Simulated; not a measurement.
**Ti3NbIn: a trial structure relaxed**

Where does Ti3NbIn go from the start given, BaTiO3 type (P4/mmm, No. 123)?

Computed with an electronic-structure code (DFT PBE, scalar-relativistic, plane waves, PAW, unless a step's input says otherwise).

## (1) The structure to begin with

Symmetry: P4/mmm, No. 123, tetragonal system. The conventional cell has a = 4.155 Å, b = 4.155 Å, c = 4.173 Å, α = 90.00°, β = 90.00°, γ = 90.00°. Ti (site symmetry 4/mmm) is surrounded by 2 In at 2.09 Å. Ti (site symmetry mmm) has 2 In at 2.08 Å as nearest neighbours. Nb (site symmetry 4/mmm) has 12 Ti at 2.94 Å as nearest neighbours. Around In (site symmetry 4/mmm) lie 6 Ti at 2.08 to 2.09 Å.

Structure file:

```cif
data_structure
_symmetry_space_group_name_H-M 'P4/mmm'
_symmetry_Int_Tables_number 123
_cell_length_a 4.1545
_cell_length_b 4.1545
_cell_length_c 4.1734
_cell_angle_alpha 90.000
_cell_angle_beta 90.000
_cell_angle_gamma 90.000
_cell_volume 72.03
loop_
_atom_site_label
_atom_site_type_symbol
_atom_site_symmetry_multiplicity
_atom_site_Wyckoff_symbol
_atom_site_fract_x
_atom_site_fract_y
_atom_site_fract_z
_atom_site_occupancy
Ti1 Ti 1 c 0.50000 0.50000 0.00000 1
Ti2 Ti 2 e 0.50000 0.00000 0.50000 1
Nb1 Nb 1 a 0.00000 0.00000 0.00000 1
In1 In 1 d 0.50000 0.50000 0.50000 1
```

## (2) Probe: one point at the start

Contents of input.yaml:

```yaml
crystal:
  lattice:
    - [4.1545013195, 0.0, 0.0]
    - [0.0, 4.1545013195, 0.0]
    - [0.0, 0.0, 4.1734052457]
  atoms:
    - { symbol: Ti, position: [0.5, 0.5, 0.0] }
    - { symbol: Ti, position: [0.5, 0.0, 0.5] }
    - { symbol: Ti, position: [0.0, 0.5, 0.5] }
    - { symbol: Nb, position: [0.0, 0.0, 0.0] }
    - { symbol: In, position: [0.5, 0.5, 0.5] }
basis:
  ecutwfc: 420
kpoints:
  mp_grid: { grid: [4, 4, 4] }
hamiltonian:
  xc: pbe
scf:
  occupations: { method: gaussian, width: 0.1 }
  lower_state_search: "off"
output:
  forces: true
  stress: true
  eigenvalues: true
```

Launch:

```bash
dft run input.yaml --threads 1 --pin off --max-ram 2560MiB --backend cpu --events-out ev --progress --plain --runs-dir out
```

The program printed, shortened:

```text
Warning: RAYON_NUM_THREADS=1 ignored (pool sized by the plan → 1); use --threads N
[...]
Pseudopotentials: kind: paw
Pseudopotential: Ti, paw, valence charge 12, recommended cutoff 420 eV (normal), Ti.paw
Pseudopotential: Nb, paw, valence charge 13, recommended cutoff 420 eV (normal), Nb.paw
Pseudopotential: In, paw, valence charge 13, recommended cutoff 420 eV (normal), In.paw
Functional definition: PBE
[...]
Crystal: 5 atoms, lattice volume = 72.032 Å³
Basis set: ecut = 420 eV, 1365 PW (Γ), exchange–correlation on 60×60×60 points (8 copies of the dense FFT grid, shifted against one another)
Bands: 38, of which v1, the nominal top of the filled ones, is band 31 counted from 1 (30 counted from 0)
Symmetry: 16 space group operations
Space group: P4/mmm (ITA 123), of the structure as read, at distance tolerance 4.2e-5 Å
k-points: 18 of 64
[...]
SCF iter   1: F=—  HF=-17631.758586 eV  |F-HF|=—  |Δ(HF+E_count)|=         —  Δρ=4.02e-2  dr2=3.17e0  ethr=1.77e-3  ⟨swp⟩=5.4  Hψ=2400  notcnv=0
[...]
SCF iter   7: F=-17631.423679 eV  HF=-17631.423679 eV  |F-HF|=2.12e-8  |Δ(HF+E_count)|=   3.52e-8  Δρ=5.97e-6  dr2=3.31e-8  ethr=1.61e-10  ⟨swp⟩=9.3  Hψ=2843  notcnv=0
[...]
SCF converged after 7 iterations
Free energy (F): -17631.423679 eV
[...]
E sigma→0 (E₀):  -17631.414198 eV
Entropy (-TS):   -0.018964 eV (-3.793 meV/atom)
Fermi energy:    18.427647 eV
[...]
--- Forces (eV/Å), atoms counted from 1 ---
  atom   1  Ti     0.00000000     0.00000000     0.00000000
  atom   2  Ti     0.00000000    -0.00000000     0.00000000
  atom   3  Ti     0.00000000     0.00000000     0.00000000
  atom   4  Nb    -0.00000000     0.00000000     0.00000000
  atom   5  In     0.00000000     0.00000000     0.00000000
[...]
--- Stress (GPa, compression-positive) ---
      109.933614       0.000000       0.000000
        0.000000     109.933614       0.000000
        0.000000       0.000000     107.282727
  P = ⅓ Tr σ = 109.0500 GPa (1090.500 kbar)
--- Band table (eV; the first three rows and the last of 18) ---
[...]
```

Run time: 3.4 s. Hardware: 1 thread of Arm Neoverse V1, shared host; peak memory 0.35 GiB.

From the probe: pressure 109.0 GPa, largest force 0.00 eV/Å, gap on this mesh none (metal). With stress or forces this large, a rough relaxation on a coarse mesh goes ahead of the careful one.

## (3) A loose first relaxation

Edit input.yaml of step 2 so:

```diff
@@ -24 +24,6 @@
   eigenvalues: true
+relax:
+  adjacent_minimum: "off"
+  f_tol: 0.04
+  max_steps: 70
+  cell: { stress_tol: 0.4 }
```

Launch:

```bash
dft run input.yaml --threads 1 --pin off --max-ram 2560MiB --backend cpu --events-out ev --progress --plain --runs-dir out
```

The program printed:

```text
Warning: RAYON_NUM_THREADS=1 ignored (pool sized by the plan → 1); use --threads N
Engine: dft, aarch64-unknown-linux-gnu
[... 5 set-up lines as earlier in the session ...]
  parameter kappa = 0.804
  parameter beta = 0.06672455060314922
  exchange = pbe_x(kappa = kappa, mu = beta*pi^2/3)
  correlation = pbe_c(beta = beta)
Crystal: 5 atoms, lattice volume = 72.032 Å³
Basis set: ecut = 420 eV, 1365 PW (Γ), exchange–correlation on 60×60×60 points (8 copies of the dense FFT grid, shifted against one another)
Bands: 38, of which v1, the nominal top of the filled ones, is band 31 counted from 1 (30 counted from 0)
[... 2 set-up lines as earlier in the session ...]
k-points: 18 of 64
Non-local potential: Ti, projectors of the file, l = 0: 3, l = 1: 2, l = 2: 3, l = 3: 1
Non-local potential: Nb, projectors of the file, l = 0: 3, l = 1: 2, l = 2: 2, l = 3: 1
Non-local potential: In, projectors of the file, l = 0: 2, l = 1: 2, l = 2: 2, l = 3: 2
PAW form: soft (Blöchl's): semilocal exchange-correlation on the pseudo side does not see the compensation charge
PAW one-centre angular grid: Ti, 590 points (default); XC on 64 Gauss nodes
PAW one-centre angular grid: Nb, 590 points (default); XC on 64 Gauss nodes
PAW one-centre angular grid: In, 590 points (default); XC on 64 Gauss nodes
Initial density: superposition of atomic densities (neutral atoms: chi_scale 0, normalization atom), corrected by the library's trained network
Initial wavefunctions: pseudopotential atomic-orbital guess
Functional: x = pbe(κ = 0.804, μ = 0.2195149727645171), c = pbe(β = 0.06672455060314922)
SCF iter   1: F=—  HF=-17631.758586 eV  |F-HF|=—  |Δ(HF+E_count)|=         —  Δρ=4.02e-2  dr2=3.17e0  ethr=1.77e-3  ⟨swp⟩=5.4  Hψ=2400  notcnv=0
preconditioner: auto → Resta (q_TF=auto, 2.661 Å⁻¹)  ε∞=9.4  [insulator: Δε(μ)=0.131 eV  Ē_g=8.284 eV  σ=0.100 eV  W_gap=0.55  n_scr=26 (ndim 8)  ℏωp=24.0 eV  f_vac=0.000  D(μ)=4.71/eV (n_scr^D=56)  ε∞_Penn≈9.4]
SCF iter   2: F=—  HF=-17631.478097 eV  |F-HF|=—  |Δ(HF+E_count)|=   2.80e-1  Δρ=1.59e-2  dr2=4.72e-1  ethr=1.77e-3  ⟨swp⟩=2.1  Hψ=898  notcnv=0  defer=10
SCF iter   3: F=—  HF=-17631.424909 eV  |F-HF|=—  |Δ(HF+E_count)|=   5.32e-2  Δρ=2.84e-3  dr2=6.74e-3  ethr=7.61e-4  ⟨swp⟩=2.2  Hψ=865  notcnv=0  defer=18
SCF iter   4: F=—  HF=-17631.423890 eV  |F-HF|=—  |Δ(HF+E_count)|=   1.02e-3  Δρ=3.73e-4  dr2=7.82e-5  ethr=1.09e-5  ⟨swp⟩=2.0  Hψ=838  notcnv=0  defer=18
SCF iter   5: F=—  HF=-17631.423680 eV  |F-HF|=—  |Δ(HF+E_count)|=   2.10e-4  Δρ=9.57e-5  dr2=6.55e-6  ethr=1.26e-7  ⟨swp⟩=2.0  Hψ=1187  notcnv=0  defer=20
SCF iter   6: F=—  HF=-17631.423680 eV  |F-HF|=—  |Δ(HF+E_count)|=   9.71e-7  Δρ=2.71e-5  dr2=4.95e-7  ethr=1.06e-8  ⟨swp⟩=2.0  Hψ=928  notcnv=0  defer=20
SCF iter   7: F=-17631.423679 eV  HF=-17631.423679 eV  |F-HF|=2.12e-8  |Δ(HF+E_count)|=   3.52e-8  Δρ=5.97e-6  dr2=3.31e-8  ethr=1.61e-10  ⟨swp⟩=9.3  Hψ=2843  notcnv=0
SCF 1 converged in 7 iterations: F = -17631.423679 eV  dr2 = 3.31e-8
relax step   1: F+E_penalty+E_count = -17631.42367945 eV  Δ(F+E_penalty+E_count) = +0.000e0 eV  max|allowed force component| = 7.447e-29 eV/Å  Δτ_max = 0.0000 Å  P = +109.050 GPa  Ω = 72.032 Å³  (7 SCF iters, dr2 threshold 1.00e-7 eV, accepted)
Crystal: 5 atoms, lattice volume = 82.983 Å³
Basis set: ecut = 420 eV, 1647 PW (Γ), exchange–correlation on 60×60×60 points (8 copies of the dense FFT grid, shifted against one another)
Initial density: handed on by an earlier stage of this run
Initial wavefunctions: those handed on with the density
SCF iter   1: F=—  HF=-17637.213442 eV  |F-HF|=—  |Δ(HF+E_count)|=         —  Δρ=3.47e-2  dr2=2.41e0  ethr=3.10e-3  ⟨swp⟩=9.6  Hψ=3060  notcnv=0
preconditioner: auto → Kerker (q_TF=auto, 2.599 Å⁻¹)  [metal: Δε(μ)=0.000 eV  Ē_g=8.094 eV  σ=0.100 eV  W_gap=0.00  n_scr=26 (ndim 8)  ℏωp=22.3 eV  f_vac=0.000  D(μ)=7.76/eV (n_scr^D=92)]
SCF iter   2: F=—  HF=-17637.031747 eV  |F-HF|=—  |Δ(HF+E_count)|=   1.82e-1  Δρ=1.42e-2  dr2=4.28e-1  ethr=3.10e-3  ⟨swp⟩=2.3  Hψ=919  notcnv=0  defer=25
SCF iter   3: F=—  HF=-17636.992899 eV  |F-HF|=—  |Δ(HF+E_count)|=   3.88e-2  Δρ=2.07e-3  dr2=2.70e-3  ethr=6.90e-4  ⟨swp⟩=2.3  Hψ=851  notcnv=0  defer=25
SCF iter   4: F=—  HF=-17636.993188 eV  |F-HF|=—  |Δ(HF+E_count)|=   2.90e-4  Δρ=5.00e-4  dr2=3.89e-4  ethr=4.35e-6  ⟨swp⟩=2.3  Hψ=1038  notcnv=0  defer=25
SCF iter   5: F=—  HF=-17636.993169 eV  |F-HF|=—  |Δ(HF+E_count)|=   1.95e-5  Δρ=9.42e-5  dr2=7.33e-6  ethr=6.27e-7  ⟨swp⟩=2.0  Hψ=776  notcnv=0  defer=22
SCF iter   6: F=—  HF=-17636.993169 eV  |F-HF|=—  |Δ(HF+E_count)|=   1.98e-7  Δρ=2.76e-5  dr2=5.98e-7  ethr=8.06e-10  ⟨swp⟩=10.2  Hψ=3281  notcnv=0
SCF iter   7: F=-17636.993169 eV  HF=-17636.993169 eV  |F-HF|=4.42e-8  |Δ(HF+E_count)|=   6.11e-8  Δρ=8.56e-6  dr2=7.44e-8  ethr=8.06e-10  ⟨swp⟩=4.1  Hψ=2181  notcnv=0
SCF 2 converged in 7 iterations: F = -17636.993169 eV  dr2 = 7.44e-8
relax step   2: F+E_penalty+E_count = -17636.99316889 eV  Δ(F+E_penalty+E_count) = -5.569e0 eV  max|allowed force component| = 5.838e-29 eV/Å  Δτ_max = 0.0000 Å  P = +58.895 GPa  Ω = 82.983 Å³  energy of the carried Pulay correction = -8.487e-3 eV  (7 SCF iters, dr2 threshold 5.00e-7 eV, accepted)
Crystal: 5 atoms, lattice volume = 95.054 Å³
Basis set: ecut = 420 eV, 1863 PW (Γ), exchange–correlation on 60×60×60 points (8 copies of the dense FFT grid, shifted against one another)
SCF iter   1: F=—  HF=-17640.320052 eV  |F-HF|=—  |Δ(HF+E_count)|=         —  Δρ=3.19e-2  dr2=2.59e0  ethr=3.10e-3  ⟨swp⟩=10.1  Hψ=3074  notcnv=0
preconditioner: auto → Kerker (q_TF=auto, 2.541 Å⁻¹)  [metal: Δε(μ)=0.013 eV  Ē_g=7.630 eV  σ=0.100 eV  W_gap=0.07  n_scr=26 (ndim 8)  ℏωp=20.9 eV  f_vac=0.000  D(μ)=10.25/eV (n_scr^D=146)]
SCF iter   2: F=—  HF=-17640.150350 eV  |F-HF|=—  |Δ(HF+E_count)|=   1.70e-1  Δρ=1.26e-2  dr2=4.26e-1  ethr=3.10e-3  ⟨swp⟩=2.2  Hψ=913  notcnv=0  defer=22
SCF iter   3: F=—  HF=-17640.118686 eV  |F-HF|=—  |Δ(HF+E_count)|=   3.17e-2  Δρ=1.87e-3  dr2=2.43e-3  ethr=6.86e-4  ⟨swp⟩=2.2  Hψ=844  notcnv=0  defer=22
SCF iter   4: F=—  HF=-17640.119078 eV  |F-HF|=—  |Δ(HF+E_count)|=   3.92e-4  Δρ=5.88e-4  dr2=8.18e-4  ethr=3.92e-6  ⟨swp⟩=2.1  Hψ=991  notcnv=0  defer=22
SCF iter   5: F=—  HF=-17640.119039 eV  |F-HF|=—  |Δ(HF+E_count)|=   3.89e-5  Δρ=9.11e-5  dr2=8.68e-6  ethr=1.32e-6  ⟨swp⟩=2.0  Hψ=734  notcnv=0  defer=22
SCF iter   6: F=—  HF=-17640.119572 eV  |F-HF|=—  |Δ(HF+E_count)|=   5.33e-4  Δρ=2.99e-5  dr2=7.04e-7  ethr=8.06e-10  ⟨swp⟩=10.0  Hψ=3362  notcnv=0
SCF iter   7: F=-17640.119572 eV  HF=-17640.119572 eV  |F-HF|=6.67e-8  |Δ(HF+E_count)|=   3.90e-8  Δρ=9.10e-6  dr2=1.05e-7  ethr=8.06e-10  ⟨swp⟩=4.1  Hψ=2172  notcnv=0
SCF 3 converged in 7 iterations: F = -17640.119572 eV  dr2 = 1.05e-7
relax step   3: F+E_penalty+E_count = -17640.11957213 eV  Δ(F+E_penalty+E_count) = -3.126e0 eV  max|allowed force component| = 1.925e-29 eV/Å  Δτ_max = 0.0000 Å  P = +27.091 GPa  Ω = 95.054 Å³  energy of the carried Pulay correction = -1.657e-2 eV  (7 SCF iters, dr2 threshold 5.00e-7 eV, accepted)
[... 11 lines left out ...]
relax step   4: F+E_penalty+E_count = -17641.41360055 eV  Δ(F+E_penalty+E_count) = -1.294e0 eV  max|allowed force component| = 6.784e-30 eV/Å  Δτ_max = 0.0000 Å  P = +5.339 GPa  Ω = 108.600 Å³  energy of the carried Pulay correction = -2.437e-2 eV  (7 SCF iters, dr2 threshold 5.00e-7 eV, accepted)
[... 11 lines left out ...]
relax step   5: F+E_penalty+E_count = -17641.48147040 eV  Δ(F+E_penalty+E_count) = -6.787e-2 eV  max|allowed force component| = 1.278e-29 eV/Å  Δτ_max = 0.0000 Å  P = -0.623 GPa  Ω = 113.496 Å³  energy of the carried Pulay correction = -2.692e-2 eV  (6 SCF iters, dr2 threshold 5.00e-7 eV, accepted)
[... 11 lines left out ...]
relax step   6: F+E_penalty+E_count = -17641.48279874 eV  Δ(F+E_penalty+E_count) = -1.328e-3 eV  max|allowed force component| = 2.556e-29 eV/Å  Δτ_max = 0.0000 Å  P = +0.017 GPa  Ω = 112.944 Å³  energy of the carried Pulay correction = -2.664e-2 eV  (6 SCF iters, dr2 threshold 5.00e-7 eV, accepted)
[... 12 lines left out ...]
relax step   7: F+E_penalty+E_count = -17641.76642086 eV  Δ(F+E_penalty+E_count) = -2.836e-1 eV  max|allowed force component| = 3.471e-29 eV/Å  Δτ_max = 0.0000 Å  P = +4.243 GPa  Ω = 112.944 Å³  stress off target by 4.30e0 GPa  SCF on the basis re-selected at this cell (its energy is not comparable with the rows above)  (7 SCF iters)
[... 12 lines left out ...]
relax step   8: F+E_penalty+E_count = -17641.82886103 eV  Δ(F+E_penalty+E_count) = -6.244e-2 eV  max|allowed force component| = 2.272e-29 eV/Å  Δτ_max = 0.0000 Å  P = +1.340 GPa  Ω = 116.619 Å³  energy of the carried Pulay correction = -7.218e-4 eV  (6 SCF iters, dr2 threshold 5.00e-7 eV, accepted)
[... 12 lines left out ...]
relax step   9: F+E_penalty+E_count = -17641.83624161 eV  Δ(F+E_penalty+E_count) = -7.381e-3 eV  max|allowed force component| = 6.626e-30 eV/Å  Δτ_max = 0.0000 Å  P = -0.082 GPa  Ω = 118.664 Å³  energy of the carried Pulay correction = -1.254e-3 eV  (6 SCF iters, dr2 threshold 5.00e-7 eV, accepted)
iter 1 solved again at ethr=3.10e-7 eV; its pass at ethr=3.10e-3 eV (dr2=1.92e-4 eV) is discarded
SCF iter   1: F=—  HF=-17641.837052 eV  |F-HF|=—  |Δ(HF+E_count)|=         —  Δρ=1.97e-4  dr2=1.62e-6  ethr=3.10e-7  ⟨swp⟩=3.1  Hψ=4320  notcnv=0
preconditioner: auto → Kerker (q_TF=auto, 2.449 Å⁻¹)  [metal: Δε(μ)=0.041 eV  Ē_g=6.691 eV  σ=0.100 eV  W_gap=0.23  n_scr=26 (ndim 8)  ℏωp=18.7 eV  f_vac=0.000  D(μ)=14.74/eV (n_scr^D=202)]
SCF iter   2: F=—  HF=-17641.837052 eV  |F-HF|=—  |Δ(HF+E_count)|=   6.80e-7  Δρ=9.99e-5  dr2=3.79e-7  ethr=2.62e-9  ⟨swp⟩=2.0  Hψ=920  notcnv=0
SCF iter   3: F=—  HF=-17641.837098 eV  |F-HF|=—  |Δ(HF+E_count)|=   4.62e-5  Δρ=1.15e-5  dr2=1.07e-8  ethr=6.11e-10  ⟨swp⟩=2.1  Hψ=919  notcnv=0
iter 4 did not close the SCF: its close was put off for the readings that it lacked (scf_convergence_deferred on its scf_iter line)
SCF iter   4: F=-17641.837099 eV  HF=-17641.837099 eV  |F-HF|=9.20e-10  |Δ(HF+E_count)|=   5.71e-7  Δρ=7.68e-7  dr2=4.40e-10  ethr=1.72e-11  ⟨swp⟩=2.0  Hψ=899  notcnv=0
iter 5 did not close the SCF: its close was put off for the readings that it lacked (scf_convergence_deferred on its scf_iter line)
SCF iter   5: F=-17641.837099 eV  HF=-17641.837099 eV  |F-HF|=2.40e-10  |Δ(HF+E_count)|=  9.09e-10  Δρ=2.84e-7  dr2=2.39e-11  ethr=1.00e-12  ⟨swp⟩=2.0  Hψ=956  notcnv=0
SCF iter   6: F=-17641.837099 eV  HF=-17641.837099 eV  |F-HF|=7.28e-12  |Δ(HF+E_count)|=  2.47e-10  Δρ=4.92e-8  dr2=4.39e-12  ethr=1.00e-12  ⟨swp⟩=2.2  Hψ=1728  notcnv=0
SCF 10 converged in 6 iterations: F = -17641.837099 eV  dr2 = 4.39e-12
relax step  10: F+E_penalty+E_count = -17641.83709857 eV  Δ(F+E_penalty+E_count) = -8.570e-4 eV  max|allowed force component| = 1.341e-29 eV/Å  Δτ_max = 0.0000 Å  P = -0.106 GPa  Ω = 118.664 Å³  stress off target by 1.07e-1 GPa  SCF on the basis re-selected at this cell (its energy is not comparable with the rows above)  (6 SCF iters)
basis re-selected at this cell: Δ(F+E_penalty+E_count) = -8.570e-4 eV, ΔP = -0.024 GPa vs the last step (what re-selecting the basis moved, of the pressure what is left beyond the Pulay correction that the steps carried, after the strain that the cell walked since its last selection, with what the two solves' SCF thresholds leave and, on support functions, any second-order correction that the steps lacked; it is no measure of the basis error at this ecutwfc). This SCF's stress stands 1.07e-1 GPa from its target on what of the cell is left free (relax.cell.stress_tol is 4.00e-1 GPa) and its largest allowed force component is 1.34e-29 eV/Å (relax.f_tol is 4.00e-2 eV/Å): within both
SCF converged after 6 iterations
Free energy (F): -17641.837099 eV
Harris-Foulkes:  -17641.837099 eV  (|F-HF|=7.28e-12)
Internal energy: -17641.763426 eV  (E = F + TS)
E sigma→0 (E₀):  -17641.800262 eV
Entropy (-TS):   -0.073673 eV (-14.735 meV/atom)
Fermi energy:    9.969998 eV
--- Per-component energies (eV) ---
  E_band       = -800.591137
  E_kinetic    = 1439.770221
  E_local      = -5401.540336  (includes V_loc(G=0)·N_el)
  E_nonlocal   = 513.016192
  E_hartree    = 2117.591586
  E_xc         = -677.360297
  E_vxc        = -669.896346  (∫ρ·V_xc dr)
  E_paw        = -10367.336968  (= ΣΔE_a)
  E_vpaw       = -917.124523  (= ΣTr[D̂ρ^β])
  E_aug_tail   = 0.000389  (compensation charges beyond the density's cutoff)
  E_ewald      = -5265.904213
  E_smearing   = -0.073673  (= −TS)
  E_closure    = 0.000000  (closes the sum)
  Σ components = -17641.837099   (vs F -17641.837099, Δ=0.00e0)
--- Forces (eV/Å), atoms counted from 1 ---
  atom   1  Ti    -0.00000000     0.00000000     0.00000000
  atom   2  Ti    -0.00000000     0.00000000     0.00000000
  atom   3  Ti     0.00000000     0.00000000     0.00000000
  atom   4  Nb    -0.00000000    -0.00000000     0.00000000
  atom   5  In     0.00000000     0.00000000     0.00000000
  max |Σ_I F_I| component: 2.76e-29 eV/Å
--- Stress (GPa, compression-positive) ---
       -0.107150       0.000000       0.000000
        0.000000      -0.107150       0.000000
        0.000000       0.000000      -0.104913
  P = ⅓ Tr σ = -0.1064 GPa (-1.064 kbar)
--- Band table (eV; the first three rows and the last of 18) ---
  k-point 0: bands = ["-47.1358", "-47.1234", "-47.1234", "-45.3690", "-23.4306", "-23.4306", "-23.4306", "-23.3799", "-23.3799", "-23.3799", "-23.3517", "-23.3517", "-23.3517", "-21.3270", "-21.3270", "-21.3270", "-4.7038", "-4.7037", "-4.4187", "-4.4187", "-4.4187", "2.5178", "7.0819", "8.5127", "8.5128", "9.1028", "9.1028", "9.1028", "9.9024", "9.9024", "9.9026", "10.5807", "10.5807", "10.5808", "11.5242", "11.5243", "12.0548", "12.0548"]
  k-point 1: bands = ["-47.1340", "-47.1244", "-47.1234", "-45.3690", "-23.4264", "-23.4243", "-23.4243", "-23.3822", "-23.3822", "-23.3803", "-23.3694", "-23.3559", "-23.3559", "-21.3286", "-21.3273", "-21.3273", "-4.7033", "-4.6222", "-4.4182", "-4.4057", "-4.4057", "2.8564", "6.9865", "8.3462", "8.7574", "8.8961", "8.8961", "9.2724", "9.4797", "9.8893", "9.8893", "10.3326", "10.6897", "10.6897", "11.2158", "11.5974", "11.6157", "11.7581"]
  k-point 2: bands = ["-47.1316", "-47.1261", "-47.1234", "-45.3690", "-23.4174", "-23.4157", "-23.4157", "-23.3918", "-23.3869", "-23.3869", "-23.3806", "-23.3599", "-23.3599", "-21.3303", "-21.3277", "-21.3277", "-4.7030", "-4.5405", "-4.4178", "-4.3927", "-4.3927", "3.3406", "6.3280", "8.7039", "8.7039", "8.7537", "9.0772", "9.2552", "9.6057", "9.9232", "9.9393", "9.9393", "10.8520", "10.9162", "10.9162", "10.9250", "11.2353", "11.2353"]
  k-point 17: bands = ["-47.1261", "-47.1261", "-47.1260", "-45.3690", "-23.4832", "-23.4206", "-23.4206", "-23.4206", "-23.3841", "-23.3841", "-23.3547", "-23.3547", "-23.3547", "-21.3278", "-21.3278", "-21.3278", "-4.4468", "-4.4468", "-4.3667", "-4.3667", "-4.3667", "5.0798", "6.8331", "6.8331", "6.8331", "8.4187", "9.6802", "9.6802", "9.6802", "10.2878", "10.2878", "10.2878", "10.4086", "10.4087", "10.5043", "10.5043", "10.5043", "11.8109"]
--- Relaxed structure (8 steps of the walk, 8 accepted, 2 SCFs on fresh bases) ---
  F+E_penalty+E_count = -17641.83709857 eV   max|allowed force component| = 1.341e-29 eV/Å   (the final SCF, on the basis selected at the relaxed cell)
  cell:  # Å, volume = 118.6639 Å³
    - [4.914074953235245, -3.6056580648244263e-33, 0.0]
    - [-3.6056580648244263e-33, 4.914074953235245, 0.0]
    - [0.0, 0.0, 4.914000635377874]
  atoms:
    - { symbol: Ti, position: [0.5, 0.5, 0.0] }
    - { symbol: Ti, position: [0.5, 5.296725781288706e-37, 0.5] }
    - { symbol: Ti, position: [4.399225023903554e-36, 0.5, 0.5] }
    - { symbol: Nb, position: [7.83191077062334e-37, 4.787425225395481e-37, 0.0] }
    - { symbol: In, position: [0.5, 0.5, 0.5] }
```

It took 49 s on 1 thread of Arm Neoverse V1, shared host; peak memory 0.4 GiB.

The steps of the relaxation:

```
step  energy from step 1 (eV/cell)  largest force component (eV/Å)  pressure (GPa)  volume (Å³)
   1                        0.0000                          0.0000          109.05        72.03
   2                       -5.5695                          0.0000           58.90        82.98
   3                       -8.6959                          0.0000           27.09        95.05
   4                       -9.9899                          0.0000            5.34       108.60
   5                      -10.0578                          0.0000           -0.62       113.50
   6                      -10.0591                          0.0000            0.02       112.94
   7                      -10.3427                          0.0000            4.24       112.94
   8                      -10.4052                          0.0000            1.34       116.62
   9                      -10.4126                          0.0000           -0.08       118.66
  10                      -10.4134                          0.0000           -0.11       118.66
```

Step 1 is the start. Steps 7, 10 each repeat the geometry before them on a plane-wave basis chosen anew, so the energy can jump there without any move.

|  | before | after | change |
| --- | --- | --- | --- |
| a (Å) | 4.155 | 4.914 | +18.3 % |
| b (Å) | 4.155 | 4.914 | +18.3 % |
| c (Å) | 4.173 | 4.914 | +17.7 % |
| volume (Å³/atom) | 14.41 | 23.73 | +64.7 % |
| shortest distance (Å) | 2.077 | 2.457 | +18.3 % |
| space group (0.01 Å) | P4/mmm | Pm-3m | changed |

(Continued in part 2 of 2.)
